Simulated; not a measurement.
# GeH3O (SMILES [O][GeH3]): UBHLYP/def2-TZVP

Aim: the electronic atomisation energy of GeH3O at UBHLYP/def2-TZVP, from 4 runs. 

The calculation is run with an electronic-structure code.

53 further runs of the same task are left out: 1 that didn't finish, 52 set aside as unsound or not needed. Runs told in other sessions of the task aren't counted.

## 1. The system as given

GeH3O: 5 atoms, total charge 0, spin state doublet. SMILES: `[O][GeH3]`. The shape is that of a PBE0-D4/def2-TZVP optimisation.

Bond lengths: O1–Ge2 1.795 Å, Ge2–H3 1.536 Å, Ge2–H4 1.536 Å, Ge2–H5 1.537 Å. Angles: O1–Ge2–H3 109.7°, O1–Ge2–H4 109.7°, O1–Ge2–H5 102.4°, H3–Ge2–H4 111.5°, H3–Ge2–H5 111.6°, H4–Ge2–H5 111.6°.

## 2. The energy at UBHLYP/def2-TZVP

job.yaml reads:

```yaml
basis:
  gaussian: {orbitals: def2-TZVP}
crystal:
  periodic: [false, false, false]
  atoms:
    - {symbol: O, position_ang: [-1.443900, 0.418600, 0.777300]}
    - {symbol: Ge, position_ang: [0.072300, -0.056300, -0.056900]}
    - {symbol: H, position_ang: [-0.162200, -0.091200, -1.574700]}
    - {symbol: H, position_ang: [0.548000, -1.418100, 0.471500]}
    - {symbol: H, position_ang: [1.035700, 1.073400, 0.341400]}
magnetization: {spin_polarized: true, initial_magnetization: 1}
output: {orbitals: {seedname: orbitals}}
accuracy: high
hamiltonian: {xc: {name: BHLYP}}
```

On the command line:

```sh
$ dft run job.yaml --threads 1 --pin off --max-ram 3480MiB --events-out events.jsonl --progress --plain --runs-dir runs
```

The program printed:

```text
Warning: RAYON_NUM_THREADS=1 ignored (pool sized by the plan → 1); use --threads N
Functional definition: BHLYP
  name "BHLYP"
  parameter a = 0.5
  exchange = (1 - a)*b88_x + a*exact_x
  correlation = lyp_c
1610 factors; integrals over basis functions are off by at most 4.7e-9 eV
mean field evaluation 1: about -58604.3067 eV, gradient 3.8e1 eV
mean field evaluation 2: about -58588.4662 eV, gradient 7.3e1 eV
mean field evaluation 4: about -58611.3914 eV, gradient 2.1e0 eV
mean field evaluation 8: about -58611.4975 eV, gradient 3.7e-1 eV
mean field evaluation 16: about -58611.4993 eV, gradient 3.2e-3 eV
mean field evaluation 32: about -58611.4994 eV, gradient 5.5e-5 eV
mean field -58611.49935225 eV, -2153.9328728942 hartree, gradient 3.6e-8 eV, S^2 0.754884; 2 other end points of the search recorded, 0 dependent functions left out
reference -58611.49937704 eV, -2153.9328738051 hartree; 22, 21 occupied and 75, 76 virtual orbitals, 1610 factors
Total energy: -58611.49937704 eV, -2153.9328738051 hartree
```

It took 26 s on 1 thread of Arm Neoverse V1, shared host; peak memory 0.38 GiB.

## 3. The Ge atom

input.yaml reads:

```yaml
crystal:
  periodic: [false, false, false]
  atoms:
    - {symbol: Ge, position_ang: [0.000000, 0.000000, 0.000000]}
basis:
  gaussian:
    orbitals: def2-TZVP
magnetization:
  spin_polarized: true
  initial_magnetization: 2
hamiltonian:
  xc: {name: BHLYP}
accuracy: high
```

Run the same way, it converges to -2076.90401 Eh (log not shown).

## 4. The H atom

molecule.yaml reads:

```yaml
crystal:
  periodic: [false, false, false]
  atoms:
    - symbol: H
      position_ang: [0.000000, 0.000000, 0.000000]
basis:
  gaussian: {orbitals: def2-TZVP}
hamiltonian: {xc: {name: BHLYP}}
magnetization: {spin_polarized: true, initial_magnetization: 1}
accuracy: high
```

Run the same way, it converges to -0.49854 Eh (log not shown).

## 5. The O atom at the same level

run.yaml reads:

```yaml
basis:
  gaussian: {orbitals: def2-TZVP}
crystal:
  periodic: [false, false, false]
  atoms:
    - symbol: O
      position_ang: [0.000000, 0.000000, 0.000000]
magnetization: {spin_polarized: true, initial_magnetization: 2}
hamiltonian: {xc: {name: BHLYP}}
accuracy: high
```

Run the same way, it converges to -75.07712 Eh (log not shown).

## 6. What came out

Level: UBHLYP/def2-TZVP.

| quantity | value |
| --- | --- |
| molecule: total energy | -2153.93287 Eh |
| molecule: HOMO energy (highest over α and β) | -9.98 eV |
| molecule: LUMO energy (lowest over α and β) | -2.30 eV |
| molecule: ⟨S²⟩ | 0.755 |
| Ge atom: total energy | -2076.90401 Eh |
| Ge atom: ⟨S²⟩ | 2.004 |
| H atom: total energy | -0.49854 Eh |
| H atom: ⟨S²⟩ | 0.750 |
| O atom: total energy | -75.07712 Eh |
| O atom: ⟨S²⟩ | 2.004 |
| electronic atomisation energy | 12.411 eV |

In words: Taking the molecule apart into free atoms costs 12.41 eV (286 kcal/mol), before zero-point energy and without spin-orbit coupling.
